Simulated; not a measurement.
# GeSb3Te: one candidate of a structure search

Aim: relax a trial structure of GeSb3Te and see where it ends.

Method: DFT PBE, scalar-relativistic, plane waves, PAW.

## 1. Starting point

Symmetry: R-3m, No. 166, trigonal system. Conventional cell: a = 7.065 Å, b = 7.065 Å, c = 11.609 Å, α = 90.00°, β = 90.00°, γ = 120.00°. Ge (site symmetry -3m) has 6 Sb at 2.81 Å as nearest neighbours. Sb (site symmetry 2/m) has 2 Ge at 2.81 Å and 2 Te at 3.53 Å and 4 Sb at 3.53 Å as nearest neighbours. Around Te (site symmetry -3m) lie 6 Sb at 3.53 Å.

Coordinates:

```xyz
5
Lattice="3.5326 2.0396 3.8695 -3.5326 2.0396 3.8695 0.0000 -4.0791 3.8695" Properties=species:S:1:pos:R:3 pbc="T T T"
Ge    0.0000    0.0000    5.8043
Sb    0.0000    2.0396    3.8695
Sb   -1.7663   -1.0198    3.8695
Sb    1.7663   -1.0198    3.8695
Te    0.0000    0.0000    0.0000
```

The cell is invented: random cell by space group and Wyckoff sites (R-3m, No. 166). Lengths come from tabulated atomic sizes and are only a guess.

## 2. Probe: one point on a coarse mesh

input.yaml

```yaml
crystal:
  lattice:
    - [3.53261009, 2.03955339, 3.86951114]
    - [-3.53261009, 2.03955339, 3.86951114]
    - [0.0, -4.07910678, 3.86951114]
  atoms:
    - { symbol: Ge, position: [0.5, 0.5, 0.5] }
    - { symbol: Sb, position: [0.5, 0.5, 0.0] }
    - { symbol: Sb, position: [0.0, 0.5, 0.5] }
    - { symbol: Sb, position: [0.5, 0.0, 0.5] }
    - { symbol: Te, position: [0.0, 0.0, 0.0] }
basis:
  ecutwfc: 420
kpoints:
  mp_grid: { grid: [3, 3, 3] }
hamiltonian:
  xc: pbe
scf:
  occupations: { method: gaussian, width: 0.1 }
  lower_state_search: "off"
output:
  forces: true
  stress: true
  eigenvalues: true
```

Command:

```console
$ dft run input.yaml --threads 1 --pin off --max-ram 2560MiB --backend cpu --events-out ev --progress --plain --runs-dir out
```

What it wrote, shortened:

```text
[...]
SCF converged after 8 iterations
Free energy (F): -30726.120931 eV
[...]
E sigma→0 (E₀):  -30726.103796 eV
Entropy (-TS):   -0.034269 eV (-6.854 meV/atom)
Fermi energy:    7.239475 eV
[...]
--- Forces (eV/Å), atoms counted from 1 ---
  atom   1  Ge     0.00000000     0.00000000     0.00000000
  atom   2  Sb     0.00000000    -0.00000000    -0.00000000
  atom   3  Sb    -0.00000000     0.00000000     0.00000000
  atom   4  Sb     0.00000000     0.00000000    -0.00000000
  atom   5  Te     0.00000000     0.00000000     0.00000000
[...]
--- Stress (GPa, compression-positive) ---
       -4.209118       0.000000       0.000000
        0.000000      -4.209118       0.000000
       -0.000000       0.000000      -0.377526
  P = ⅓ Tr σ = -2.9319 GPa (-29.319 kbar)
--- Band table (eV; the first three rows and the last of 6) ---
[...]
```

It took 5.3 s on 1 thread of Intel Xeon at 2.70GHz, shared host; peak memory 0.45 GiB.

Read-out: pressure -2.9 GPa, largest force 0.00 eV/Å, gap on this mesh none (metal). A guess like this is first relaxed loosely on the coarse mesh.

(Part 1 of 3 ends here.)
